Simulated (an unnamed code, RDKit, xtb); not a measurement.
# C3H7ClOSi: which of the isomers drawn lies lowest?, part 2 of 2

A sample of isomers of C3H7ClOSi is drawn. Aim: find which of them has the lowest free energy at 298.15 K, then its properties. The sample is small against all isomers, and the most stable one of this formula need not be in it.

xtb, the unnamed code and PySCF; isolated molecules.

### Step 10. c381b at MP2/def2-TZVPP

input.yaml reads:

```yaml
crystal:
  periodic: [false, false, false]
  atoms:
    - {symbol: C, position_ang: [0.576799, -2.123511, 0.144436]}
    - {symbol: C, position_ang: [0.167565, 0.925420, 0.336149]}
    - {symbol: C, position_ang: [1.532598, 1.189522, 0.905879]}
    - {symbol: Cl, position_ang: [-1.586560, -0.695901, -1.838127]}
    - {symbol: O, position_ang: [2.056116, 0.521286, 1.780204]}
    - {symbol: Si, position_ang: [0.252103, -0.572766, -0.849405]}
    - {symbol: H, position_ang: [0.814857, -2.988524, -0.504850]}
    - {symbol: H, position_ang: [-0.311291, -2.375429, 0.758001]}
    - {symbol: H, position_ang: [1.426771, -1.931349, 0.831491]}
    - {symbol: H, position_ang: [1.302995, -0.325800, -1.893057]}
    - {symbol: H, position_ang: [-0.531477, 0.620332, 1.143028]}
    - {symbol: H, position_ang: [-0.235016, 1.802492, -0.208149]}
    - {symbol: H, position_ang: [2.090646, 2.050759, 0.425437]}
basis:
  gaussian: {orbitals: def2-TZVPP}
correlation: {method: mp2, frozen_orbitals: {Cl: 5, H: 0, O: 1, Si: 5, C: 1}}
```

Launch:

```sh
$ dft run input.yaml --threads 2 --pin off --max-ram 5220MiB --events-out events.jsonl --progress --plain --runs-dir runs
```

Standard output:

```text
Warning: RAYON_NUM_THREADS=2 ignored (pool sized by the plan → 2); use --threads N
Functional definition: HF
  name "HF"
  exchange = exact_x
  correlation = 0
1798 factors; integrals over basis functions are off by at most 9.4e-4 eV
mean field evaluation 1: about -25604.5850 eV, gradient 4.4e1 eV
mean field evaluation 2: about -25604.8902 eV, gradient 4.5e1 eV
mean field evaluation 4: about -25609.6019 eV, gradient 6.1e0 eV
mean field evaluation 8: about -25609.7334 eV, gradient 5.3e-1 eV
mean field evaluation 16: about -25609.7358 eV, gradient 5.6e-6 eV
mean field -25609.73578011 eV, -941.1404310165 hartree, gradient 5.6e-6 eV, S^2 0.000000; 0 other end points of the search recorded, 0 dependent functions left out
14 core orbitals not correlated: weight in the atoms' cores, before any rotation towards them, 1.000 or more for the frozen orbitals, at most 0.000 for the correlated occupied ones
reference -25609.73578011 eV, -941.1404310165 hartree; 18, 18 occupied and 274, 274 virtual orbitals, 1798 factors
second order -28.48935022 eV of doubles, -0.00000000 eV of singles
Total energy: -25638.22513033 eV, -942.1873953264 hartree
```

It took 9.6 s on 2 threads of Arm Neoverse V2, shared host; peak memory 0.91 GiB.

### Step 11. c947a at CCSD(T)/def2-SVP

input.yaml reads:

```yaml
crystal:
  periodic: [false, false, false]
  atoms:
    - symbol: C
      position_ang: [-0.971365, 1.736224, 0.071187]
    - symbol: C
      position_ang: [1.594714, 0.657002, -1.343383]
    - symbol: C
      position_ang: [-1.105161, -0.799438, -1.684225]
    - symbol: Cl
      position_ang: [0.409450, -0.988370, 1.210675]
    - symbol: O
      position_ang: [-1.442243, -0.261743, -2.728150]
    - symbol: Si
      position_ang: [-0.001054, 0.218876, -0.457656]
    - symbol: H
      position_ang: [-1.855244, 1.455966, 0.677233]
    - symbol: H
      position_ang: [-1.321297, 2.273528, -0.834200]
    - symbol: H
      position_ang: [-0.339056, 2.421946, 0.670009]
    - symbol: H
      position_ang: [1.347437, 1.143841, -2.309164]
    - symbol: H
      position_ang: [2.199733, -0.247486, -1.550552]
    - symbol: H
      position_ang: [2.205442, 1.356294, -0.737953]
    - symbol: H
      position_ang: [-1.433459, -1.863311, -1.446753]
basis:
  gaussian: {orbitals: def2-SVP}
correlation: {method: ccsd_t, frozen_orbitals: {Cl: 5, H: 0, O: 1, Si: 5, C: 1}}
```

Launch:

```sh
$ dft run input.yaml --threads 2 --pin off --max-ram 5220MiB --events-out events.jsonl --progress --plain --runs-dir runs
```

Standard output, shortened:

```text
Warning: RAYON_NUM_THREADS=2 ignored (pool sized by the plan → 2); use --threads N
[... 2 set-up lines as earlier in the session ...]
[...]
1258 factors; integrals over basis functions are off by at most 1.2e-3 eV
[...]
mean field -25596.41260963 eV, -940.6508135323 hartree, gradient 1.8e-6 eV, S^2 0.000000; 0 other end points of the search recorded, 0 dependent functions left out
14 core orbitals not correlated: weight in the atoms' cores, before any rotation towards them, 1.000 or more for the frozen orbitals, at most 0.000 for the correlated occupied ones
reference -25596.41260963 eV, -940.6508135323 hartree; 18, 18 occupied and 95, 95 virtual orbitals, 1258 factors
second order -22.46335456 eV of doubles, -0.00000000 eV of singles
cycle   1  -23.37226983 eV  change   -9.1e-1 eV  update   1.2e-1
[...]
cycle   9  -24.13987051 eV  change   -1.3e-5 eV  update   2.6e-5
perturbative correction -0.73058224 eV, -0.0268484021 hartree
Total energy: -25621.28306238 eV, -941.5647858132 hartree
```

Wall time 20 s (2 threads of Arm Neoverse V2, shared host); peak memory 0.77 GiB.

### Step 12. The ranking

Energies in kcal/mol from c381b; G adds the thermal terms to the CCSD(T)/def2-SVP + MP2/def2-TZVPP - MP2/def2-SVP energy. The columns left of the relaxed level are at the tight-binding geometries.

| label | SMILES | spin | GFN2-xTB | HF/STO-3G | r2SCAN-D4/def2-SVP | PBE-D3(BJ)/def2-SVP | HF/def2-SVP | MP2/def2-SVP | CCSD(T)/def2-SVP + MP2/def2-TZVPP - MP2/def2-SVP | G | share at equilibrium | T1 |
| --- | --- | --- | --- | --- | --- | --- | --- | --- | --- | --- | --- | --- |
| c381b | C[Si@@H](Cl)CC=O | singlet | 0.0 | 0.0 | 0.0 | 0.0 | 0.0 | 0.0 | 0.0 | 0.0 | 69.3 % | 0.013 |
| c947a | C[Si](C)(Cl)C=O | singlet | 18.2 | -6.8 | 2.5 | 2.1 | 2.8 | 2.6 | 1.1 | 0.5 | 30.7 % | 0.013 |
| c157c | O=CC[SiH2]CCl | singlet | 32.6 | 41.9 | 42.5 | 40.7 | 44.1 | 43.2 | 42.6 | 41.1 | < 0.1 % | 0.013 |

Lowest found: c381b, `C[Si@@H](Cl)CC=O`, a singlet. Bond lengths: C2–C3 1.503 Å, C3–O5 1.219 Å, C1–Si6 1.870 Å, C2–Si6 1.912 Å, Cl4–Si6 2.091 Å, C1–H7 1.107 Å, C1–H8 1.108 Å, C1–H9 1.110 Å, Si6–H10 1.502 Å, C2–H11 1.110 Å, C2–H12 1.108 Å, C3–H13 1.133 Å. Some angles: C2–C3–O5 124.5°, C3–C2–Si6 109.4°, C1–Si6–C2 109.1°, C1–Si6–Cl4 110.8°, C2–Si6–Cl4 107.5°, C2–C3–H13 114.8°, O5–C3–H13 120.6°, C3–C2–H11 110.2°, C3–C2–H12 112.2°, Si6–C2–H11 105.3°.

```xyz
13

C     0.5768   -2.1235    0.1444
C     0.1676    0.9254    0.3361
C     1.5326    1.1895    0.9059
Cl   -1.5866   -0.6959   -1.8381
O     2.0561    0.5213    1.7802
Si    0.2521   -0.5728   -0.8494
H     0.8149   -2.9885   -0.5049
H    -0.3113   -2.3754    0.7580
H     1.4268   -1.9313    0.8315
H     1.3030   -0.3258   -1.8931
H    -0.5315    0.6203    1.1430
H    -0.2350    1.8025   -0.2081
H     2.0906    2.0508    0.4254
```

### Step 13. Results

What follows sums up all 2 parts.

| quantity | value |
| --- | --- |
| lowest structure found | C[Si@@H](Cl)CC=O, singlet |
| next finalist | C[Si](C)(Cl)C=O, singlet, 0.5 kcal/mol higher in G |
| share at equilibrium, among the finalists | 69.3 % |
| funnel | 12 starts, 12 minima at GFN2-xTB, 7 screening runs, 3 relaxed, 3 ranked |

What this shows: The lowest structure found is `C[Si@@H](Cl)CC=O`. Its margin of 0.5 kcal/mol is inside the likely error of CCSD(T)/def2-SVP + MP2/def2-TZVPP - MP2/def2-SVP with harmonic terms (about 1.5 kcal/mol), so the order of the first two is not settled. GFN2-xTB, r2SCAN-D4/def2-SVP, PBE-D3(BJ)/def2-SVP, HF/def2-SVP and MP2/def2-SVP already put its bonding pattern lowest among the structures in one piece; HF/STO-3G favours the singlet C[Si](C)(Cl)C=O. 4 minima inside the window were never screened. The search is not exhaustive (a finite list of starts, one conformer a finalist), so a lower isomer can't be ruled out. Only 4 drawn patterns were tried, so whole families of isomers are missing, and the result ranks this sample alone.
